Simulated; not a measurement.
# NaSr: properties of a relaxed candidate, part 2 of 4

Aim: for this structure of NaSr, compute bands, density of states and charges, tighten the relaxation, test it by its phonons and see how the gap depends on the functional.

DFT PBE, scalar-relativistic, plane waves, PAW. The steps go on from the part before.

## 4. Tight relaxation for the response runs, on the response runs' mesh and smearing

input.yaml reads:

```yaml
crystal:
  lattice:
    - [2.076974796, 1.1991419576, 6.504460218]
    - [-2.076974796, 1.1991419576, 6.504460218]
    - [0.0, -2.3982839152, 6.504460218]
  atoms:
    - { symbol: Na, position: [0.0, 0.0, 0.0] }
    - { symbol: Sr, position: [0.5, 0.5, 0.5] }
basis:
  ecutwfc: 420
kpoints:
  mp_grid: { grid: [18, 18, 18] }
hamiltonian:
  xc: pbe
scf:
  occupations: { method: fermi_dirac, width: 0.15 }
output:
  forces: true
  stress: true
  eigenvalues: true
relax:
  adjacent_minimum: "off"
  f_tol: 0.001
  max_steps: 60
  cell: { stress_tol: 0.01 }
```

Started as:

```sh
> dft run input.yaml --threads 1 --pin off --max-ram 2560MiB --backend cpu --events-out ev --progress --plain --runs-dir out
```

Standard output:

```text
Warning: RAYON_NUM_THREADS=1 ignored (pool sized by the plan → 1); use --threads N
basis.fft_grid_basis auto: the FFT boxes are laid along the combinations [[1, 0, -1], [0, 1, -1], [0, 0, 1]] of the cell's own vectors, 4.154, 4.154 and 6.933 Å long. The dense box has 30×30×48 points. Along the cell's own vectors, as sized, it would have 48×48×48, 2.56 times as many. Of the 12 symmetry operations that the crystal satisfies within crystal.symmetry.tolerance (time reversal apart; of a slab, those that keep its plane) the dense box along the cell's own vectors carries 12, and the one as laid loses 8 of those. basis.fft_grid_basis: typed keeps the cell's own vectors: state it where this run's energies or levels are differenced outside the engine with another run's, or held beside a run that keeps those vectors.
Engine: dft, aarch64-unknown-linux-gnu
Pseudopotentials: kind: paw
Pseudopotential: Na, paw, valence charge 9, recommended cutoff 420 eV (normal), Na.paw
Pseudopotential: Sr, paw, valence charge 10, recommended cutoff 420 eV (normal), Sr.paw
Functional definition: PBE
  parameter kappa = 0.804
  parameter beta = 0.06672455060314922
  exchange = pbe_x(kappa = kappa, mu = beta*pi^2/3)
  correlation = pbe_c(beta = beta)
Crystal: 2 atoms, lattice volume = 97.200 Å³
Basis set: ecut = 420 eV, 1887 PW (Γ), FFT grids on a1−a3, a2−a3, a3, exchange–correlation on 60×60×96 points (8 copies of the dense FFT grid, shifted against one another)
Bands: 14, of which v1, the nominal top of the filled ones, is band 10 counted from 1 (9 counted from 0)
Symmetry: 12 space group operations
Space group: R-3m (ITA 166), of the structure as read, at distance tolerance 4.6e-5 Å
k-points: 580 of 5832
Non-local potential: Na, projectors of the file, l = 0: 3, l = 1: 2, l = 2: 1
Non-local potential: Sr, projectors of the file, l = 0: 3, l = 1: 2, l = 2: 2
PAW form: soft (Blöchl's): semilocal exchange-correlation on the pseudo side does not see the compensation charge
PAW one-centre angular grid: Na, 110 points (default); XC on 64 Gauss nodes
PAW one-centre angular grid: Sr, 110 points (default); XC on 64 Gauss nodes
Initial density: superposition of atomic densities (neutral atoms: chi_scale 0, normalization atom), corrected by the library's trained network
Initial wavefunctions: pseudopotential atomic-orbital guess
Functional: x = pbe(κ = 0.804, μ = 0.2195149727645171), c = pbe(β = 0.06672455060314922)
SCF iter   1: F=—  HF=-5030.562048 eV  |F-HF|=—  |Δ(HF+E_count)|=         —  Δρ=9.62e-4  dr2=1.44e-3  ethr=1.77e-3  ⟨swp⟩=7.9  Hψ=56358  notcnv=0
preconditioner: auto → Kerker (q_TF=auto, 2.078 Å⁻¹)  [metal: Δε(μ)=0.006 eV  Ē_g=2.990 eV  σ=0.150 eV  W_gap=0.01  n_scr=16 (ndim 8)  ℏωp=6.5 eV  f_vac=0.000  D(μ)=1.86/eV (n_scr^D=8)]
SCF iter   2: F=—  HF=-5030.562788 eV  |F-HF|=—  |Δ(HF+E_count)|=   7.39e-4  Δρ=6.79e-4  dr2=8.96e-4  ethr=7.59e-6  ⟨swp⟩=2.6  Hψ=18453  notcnv=0
SCF iter   3: F=—  HF=-5030.562966 eV  |F-HF|=—  |Δ(HF+E_count)|=   1.78e-4  Δρ=3.18e-4  dr2=1.47e-4  ethr=4.72e-6  ⟨swp⟩=1.8  Hψ=10532  notcnv=0
SCF iter   4: F=—  HF=-5030.562975 eV  |F-HF|=—  |Δ(HF+E_count)|=   8.92e-6  Δρ=1.15e-4  dr2=2.80e-5  ethr=7.72e-7  ⟨swp⟩=2.5  Hψ=13663  notcnv=0
SCF iter   5: F=—  HF=-5030.562964 eV  |F-HF|=—  |Δ(HF+E_count)|=   1.05e-5  Δρ=6.12e-5  dr2=9.24e-6  ethr=1.47e-7  ⟨swp⟩=1.1  Hψ=8206  notcnv=0
SCF iter   6: F=—  HF=-5030.562962 eV  |F-HF|=—  |Δ(HF+E_count)|=   1.88e-6  Δρ=1.74e-5  dr2=1.09e-6  ethr=4.86e-8  ⟨swp⟩=2.3  Hψ=11089  notcnv=0
SCF iter   7: F=-5030.562962 eV  HF=-5030.562962 eV  |F-HF|=6.36e-8  |Δ(HF+E_count)|=   2.63e-7  Δρ=5.34e-6  dr2=8.28e-8  ethr=5.26e-10  ⟨swp⟩=4.1  Hψ=38012  notcnv=0
SCF 1 converged in 7 iterations: F = -5030.562962 eV  dr2 = 8.28e-8
relax step   1: F+E_penalty+E_count = -5030.56296184 eV  Δ(F+E_penalty+E_count) = +0.000e0 eV  max|allowed force component| = 3.963e-28 eV/Å  Δτ_max = 0.0000 Å  P = +0.031 GPa  Ω = 97.200 Å³  (7 SCF iters, dr2 threshold 1.00e-7 eV, accepted)
Crystal: 2 atoms, lattice volume = 97.287 Å³
Initial density: handed on by an earlier stage of this run
Initial wavefunctions: those handed on with the density
iter 1 solved again at ethr=3.27e-8 eV; its pass at ethr=3.10e-3 eV (dr2=6.21e-6 eV) is discarded
SCF iter   1: F=—  HF=-5030.563022 eV  |F-HF|=—  |Δ(HF+E_count)|=         —  Δρ=2.11e-5  dr2=2.61e-6  ethr=3.27e-8  ⟨swp⟩=3.0  Hψ=57794  notcnv=0
preconditioner: auto → Kerker (q_TF=auto, 2.078 Å⁻¹)  [metal: Δε(μ)=0.002 eV  Ē_g=2.988 eV  σ=0.150 eV  W_gap=0.00  n_scr=16 (ndim 8)  ℏωp=6.5 eV  f_vac=0.000  D(μ)=1.86/eV (n_scr^D=8)]
SCF iter   2: F=—  HF=-5030.563013 eV  |F-HF|=—  |Δ(HF+E_count)|=   9.02e-6  Δρ=1.41e-5  dr2=1.27e-6  ethr=1.37e-8  ⟨swp⟩=1.0  Hψ=8120  notcnv=0
SCF iter   3: F=—  HF=-5030.563013 eV  |F-HF|=—  |Δ(HF+E_count)|=   3.14e-7  Δρ=4.97e-6  dr2=3.95e-8  ethr=6.67e-9  ⟨swp⟩=2.0  Hψ=9044  notcnv=0
SCF iter   4: F=—  HF=-5030.563013 eV  |F-HF|=—  |Δ(HF+E_count)|=   1.43e-8  Δρ=2.17e-6  dr2=1.00e-8  ethr=4.72e-11  ⟨swp⟩=5.1  Hψ=30621  notcnv=0
SCF iter   5: F=-5030.563013 eV  HF=-5030.563013 eV  |F-HF|=3.09e-10  |Δ(HF+E_count)|=   3.01e-9  Δρ=7.66e-7  dr2=7.65e-10  ethr=4.72e-11  ⟨swp⟩=4.0  Hψ=25175  notcnv=0
SCF 2 converged in 5 iterations: F = -5030.563013 eV  dr2 = 7.65e-10
relax step   2: F+E_penalty+E_count = -5030.56301276 eV  Δ(F+E_penalty+E_count) = -5.092e-5 eV  max|allowed force component| = 1.788e-29 eV/Å  Δτ_max = 0.0000 Å  P = +0.022 GPa  Ω = 97.287 Å³  energy of the carried Pulay correction = -1.252e-6 eV  (5 SCF iters, dr2 threshold 8.97e-9 eV, accepted)
Crystal: 2 atoms, lattice volume = 97.560 Å³
Basis set: ecut = 420 eV, 1899 PW (Γ), FFT grids on a1−a3, a2−a3, a3, exchange–correlation on 60×60×96 points (8 copies of the dense FFT grid, shifted against one another)
iter 1 solved again at ethr=3.74e-7 eV; its pass at ethr=3.10e-3 eV (dr2=7.11e-5 eV) is discarded
SCF iter   1: F=—  HF=-5030.563104 eV  |F-HF|=—  |Δ(HF+E_count)|=         —  Δρ=6.25e-5  dr2=2.09e-5  ethr=3.74e-7  ⟨swp⟩=3.1  Hψ=58201  notcnv=0
preconditioner: auto → Kerker (q_TF=auto, 2.077 Å⁻¹)  [metal: Δε(μ)=0.001 eV  Ē_g=2.985 eV  σ=0.150 eV  W_gap=0.00  n_scr=16 (ndim 8)  ℏωp=6.5 eV  f_vac=0.000  D(μ)=1.86/eV (n_scr^D=14)]
SCF iter   2: F=—  HF=-5030.563094 eV  |F-HF|=—  |Δ(HF+E_count)|=   1.03e-5  Δρ=4.23e-5  dr2=1.01e-5  ethr=1.10e-7  ⟨swp⟩=1.0  Hψ=8120  notcnv=0
SCF iter   3: F=—  HF=-5030.563091 eV  |F-HF|=—  |Δ(HF+E_count)|=   2.24e-6  Δρ=1.24e-5  dr2=2.77e-7  ethr=5.32e-8  ⟨swp⟩=2.0  Hψ=9068  notcnv=0
SCF iter   4: F=—  HF=-5030.563091 eV  |F-HF|=—  |Δ(HF+E_count)|=   1.45e-7  Δρ=6.22e-6  dr2=7.58e-8  ethr=1.46e-9  ⟨swp⟩=2.0  Hψ=13383  notcnv=0
SCF iter   5: F=—  HF=-5030.563091 eV  |F-HF|=—  |Δ(HF+E_count)|=   2.47e-8  Δρ=2.15e-6  dr2=5.39e-9  ethr=3.99e-10  ⟨swp⟩=2.0  Hψ=9406  notcnv=0
SCF iter   6: F=-5030.563091 eV  HF=-5030.563091 eV  |F-HF|=6.91e-11  |Δ(HF+E_count)|=  1.69e-10  Δρ=7.70e-7  dr2=7.33e-10  ethr=2.67e-11  ⟨swp⟩=4.3  Hψ=27231  notcnv=0
SCF 3 converged in 6 iterations: F = -5030.563091 eV  dr2 = 7.33e-10
relax step   3: F+E_penalty+E_count = -5030.56309141 eV  Δ(F+E_penalty+E_count) = -7.866e-5 eV  max|allowed force component| = 4.207e-30 eV/Å  Δτ_max = 0.0000 Å  P = -0.006 GPa  Ω = 97.560 Å³  energy of the carried Pulay correction = -5.246e-6 eV  (6 SCF iters, dr2 threshold 5.08e-9 eV, accepted)
Crystal: 2 atoms, lattice volume = 97.543 Å³
iter 1 solved again at ethr=2.73e-9 eV; its pass at ethr=3.10e-3 eV (dr2=5.19e-7 eV) is discarded
SCF iter   1: F=—  HF=-5030.563102 eV  |F-HF|=—  |Δ(HF+E_count)|=         —  Δρ=4.19e-6  dr2=3.91e-8  ethr=2.73e-9  ⟨swp⟩=3.0  Hψ=58244  notcnv=0
preconditioner: auto → Kerker (q_TF=auto, 2.077 Å⁻¹)  [metal: Δε(μ)=0.000 eV  Ē_g=2.985 eV  σ=0.150 eV  W_gap=0.00  n_scr=16 (ndim 8)  ℏωp=6.5 eV  f_vac=0.000  D(μ)=1.86/eV (n_scr^D=14)]
SCF iter   2: F=—  HF=-5030.563093 eV  |F-HF|=—  |Δ(HF+E_count)|=   8.30e-6  Δρ=2.78e-6  dr2=1.93e-8  ethr=2.06e-10  ⟨swp⟩=2.0  Hψ=9189  notcnv=0
SCF iter   3: F=—  HF=-5030.563093 eV  |F-HF|=—  |Δ(HF+E_count)|=   2.57e-9  Δρ=7.88e-7  dr2=7.47e-10  ethr=1.01e-10  ⟨swp⟩=2.0  Hψ=9118  notcnv=0
SCF iter   4: F=-5030.563093 eV  HF=-5030.563093 eV  |F-HF|=1.36e-10  |Δ(HF+E_count)|=  8.46e-11  Δρ=3.61e-7  dr2=2.70e-10  ethr=1.99e-12  ⟨swp⟩=4.0  Hψ=27048  notcnv=0
SCF 4 converged in 4 iterations: F = -5030.563093 eV  dr2 = 2.70e-10
relax step   4: F+E_penalty+E_count = -5030.56309326 eV  Δ(F+E_penalty+E_count) = -1.847e-6 eV  max|allowed force component| = 3.155e-29 eV/Å  Δτ_max = 0.0000 Å  P = -0.005 GPa  Ω = 97.543 Å³  energy of the carried Pulay correction = -5.123e-6 eV  (4 SCF iters, dr2 threshold 3.77e-10 eV, accepted)
Initial wavefunctions: pseudopotential atomic-orbital guess (no wavefunctions were taken with the density)
iter 1 solved again at ethr=1.04e-6 eV; its pass at ethr=3.10e-3 eV (dr2=1.98e-4 eV) is discarded
SCF iter   1: F=—  HF=-5030.562974 eV  |F-HF|=—  |Δ(HF+E_count)|=         —  Δρ=1.13e-4  dr2=2.63e-7  ethr=1.04e-6  ⟨swp⟩=3.1  Hψ=79677  notcnv=0
eigensolver tolerance schedule: the retry pair's looser diagonalisation over-reported the residual by 750.83 of it (diagonalisation noise at 0.34 of the residual, at the tolerance the schedule requests for it); recorded, not acted on — ethr = c·dr2/N_el stays at c = 1.0e-1
SCF iter   2: F=—  HF=-5030.563066 eV  |F-HF|=—  |Δ(HF+E_count)|=   9.14e-5  Δρ=5.72e-5  dr2=6.67e-8  ethr=1.39e-9  ⟨swp⟩=3.0  Hψ=17102  notcnv=0
SCF iter   3: F=—  HF=-5030.563098 eV  |F-HF|=—  |Δ(HF+E_count)|=   3.25e-5  Δρ=2.59e-6  dr2=1.68e-9  ethr=3.51e-10  ⟨swp⟩=2.0  Hψ=14242  notcnv=0
SCF iter   4: F=—  HF=-5030.563098 eV  |F-HF|=—  |Δ(HF+E_count)|=   2.45e-8  Δρ=5.57e-7  dr2=2.21e-10  ethr=8.84e-12  ⟨swp⟩=2.0  Hψ=11851  notcnv=0
SCF iter   5: F=—  HF=-5030.563098 eV  |F-HF|=—  |Δ(HF+E_count)|=  4.26e-10  Δρ=1.55e-7  dr2=3.64e-11  ethr=1.16e-12  ⟨swp⟩=2.0  Hψ=13847  notcnv=0
SCF iter   6: F=—  HF=-5030.563098 eV  |F-HF|=—  |Δ(HF+E_count)|=  1.18e-11  Δρ=9.94e-8  dr2=6.05e-12  ethr=1.92e-13 (applied; sched 1.00e-12)  ⟨swp⟩=2.0  Hψ=9072  notcnv=0
SCF iter   7: F=—  HF=-5030.563098 eV  |F-HF|=—  |Δ(HF+E_count)|=  9.09e-13  Δρ=2.84e-8  dr2=9.05e-13  ethr=3.19e-14 (applied; sched 1.00e-12)  ⟨swp⟩=2.0  Hψ=10513  notcnv=0
SCF iter   8: F=-5030.563098 eV  HF=-5030.563098 eV  |F-HF|=0.00e0  |Δ(HF+E_count)|=  9.09e-13  Δρ=1.06e-8  dr2=1.32e-13  ethr=1.00e-12  ⟨swp⟩=4.8  Hψ=28900  notcnv=0
SCF 5 converged in 8 iterations: F = -5030.563098 eV  dr2 = 1.32e-13
relax step   5: F+E_penalty+E_count = -5030.56309800 eV  Δ(F+E_penalty+E_count) = -4.740e-6 eV  max|allowed force component| = 3.313e-29 eV/Å  Δτ_max = 0.0000 Å  P = -0.005 GPa  Ω = 97.543 Å³  stress off target by 7.64e-3 GPa  SCF on the basis re-selected at this cell (its energy is not comparable with the rows above)  (8 SCF iters)
basis re-selected at this cell: Δ(F+E_penalty+E_count) = -4.740e-6 eV, ΔP = -0.000 GPa vs the last step (what re-selecting the basis moved, of the pressure what is left beyond the Pulay correction that the steps carried, after the strain that the cell walked since its last selection, with what the two solves' SCF thresholds leave and, on support functions, any second-order correction that the steps lacked; it is no measure of the basis error at this ecutwfc). This SCF's stress stands 7.64e-3 GPa from its target on what of the cell is left free (relax.cell.stress_tol is 1.00e-2 GPa) and its largest allowed force component is 3.31e-29 eV/Å (relax.f_tol is 1.00e-3 eV/Å): within both
SCF converged after 8 iterations
Free energy (F): -5030.563098 eV
Harris-Foulkes:  -5030.563098 eV  (|F-HF|=0.00e0)
Internal energy: -5030.421761 eV  (E = F + TS)
E sigma→0 (E₀):  -5030.492429 eV
Entropy (-TS):   -0.141337 eV (-70.669 meV/atom)
Fermi energy:    3.336939 eV
--- Per-component energies (eV) ---
  E_band       = -379.385743
  E_kinetic    = 361.523383
  E_local      = -2258.851786  (includes V_loc(G=0)·N_el)
  E_nonlocal   = 317.939789
  E_hartree    = 744.460235
  E_xc         = -209.384598
  E_vxc        = -208.267019  (∫ρ·V_xc dr)
  E_paw        = -2957.886399  (= ΣΔE_a)
  E_vpaw       = -80.650541  (= ΣTr[D̂ρ^β])
  E_aug_tail   = -0.000032  (compensation charges beyond the density's cutoff)
  E_ewald      = -1028.222352
  E_smearing   = -0.141337  (= −TS)
  E_closure    = 0.000000  (closes the sum)
  Σ components = -5030.563098   (vs F -5030.563098, Δ=0.00e0)
--- Forces (eV/Å), atoms counted from 1 ---
  atom   1  Na    -0.00000000    -0.00000000    -0.00000000
  atom   2  Sr    -0.00000000     0.00000000    -0.00000000
  max |Σ_I F_I| component: 6.84e-29 eV/Å
--- Stress (GPa, compression-positive) ---
       -0.003241      -0.000000       0.000000
       -0.000000      -0.003241       0.000000
        0.000000       0.000000      -0.007638
  P = ⅓ Tr σ = -0.0047 GPa (-0.047 kbar)
--- Band table (eV; the first three rows and the last of 580) ---
  k-point 0: bands = ["-49.4704", "-33.3555", "-21.3945", "-21.3862", "-21.3862", "-15.3663", "-15.2344", "-15.2344", "-0.0225", "3.0245", "3.8300", "5.8269", "5.8269", "7.2231"]
  k-point 1: bands = ["-49.4704", "-33.3551", "-21.3945", "-21.3865", "-21.3863", "-15.3655", "-15.2402", "-15.2358", "0.0229", "3.0560", "3.8431", "5.7425", "5.8715", "7.1938"]
  k-point 2: bands = ["-49.4704", "-33.3540", "-21.3944", "-21.3872", "-21.3865", "-15.3633", "-15.2570", "-15.2397", "0.1577", "3.1447", "3.8869", "5.5204", "6.0045", "7.1123"]
  k-point 579: bands = ["-49.4704", "-33.3555", "-21.3944", "-21.3862", "-21.3862", "-15.3674", "-15.2344", "-15.2344", "0.6337", "1.3766", "4.9171", "5.8221", "5.8221", "7.2906"]
--- Relaxed structure (4 steps of the walk, 4 accepted, 1 SCFs on fresh bases) ---
  F+E_penalty+E_count = -5030.56309800 eV   max|allowed force component| = 3.313e-29 eV/Å   (the final SCF, on the basis selected at the relaxed cell)
  cell:  # Å, volume = 97.5430 Å³
    - [2.0835689322771676, 1.2029490839253638, 6.486192067273771]
    - [-2.0835689322771676, 1.2029490839253638, 6.486192067273771]
    - [-2.53708534647577e-33, -2.4058981678507276, 6.486192067273771]
  atoms:
    - { symbol: Na, position: [-8.584278984590726e-36, 8.89270996243753e-36, 1.542154889234016e-37] }
    - { symbol: Sr, position: [0.5000000000000001, 0.5000000000000001, 0.5000000000000001] }
```

Run time: 2.7 min. Hardware: 1 thread of Arm Neoverse V2, shared host; peak memory 0.93 GiB.

The steps of the relaxation:

```csv
step,E - E(step 1) (eV/cell),largest force component (eV/Å),pressure (GPa),volume (Å³)
1,0.0000,0.0000,0.03,97.20
2,-0.0001,0.0000,0.02,97.29
3,-0.0001,0.0000,-0.01,97.56
4,-0.0001,0.0000,0.00,97.54
5,-0.0001,0.0000,0.00,97.54
```

Step 1 is the start. Step 5 repeats the geometry before it on a plane-wave basis chosen anew for that cell, so its energy need not be comparable with the rows above.

Lengths and angles in the start's conventional setting:

|  | before | after | change |
| --- | --- | --- | --- |
| a (Å) | 4.154 | 4.167 | +0.3 % |
| b (Å) | 4.154 | 4.167 | +0.3 % |
| c (Å) | 19.513 | 19.459 | -0.3 % |
| volume (Å³/atom) | 48.60 | 48.77 | +0.4 % |
| shortest distance (Å) | 4.041 | 4.038 | -0.1 % |
| space group (0.01 Å) | R-3m | R-3m | same |

The run keeps the 12 symmetry operations of the start, so it could not have lowered the symmetry.

(Part 2 of 4 ends here.)
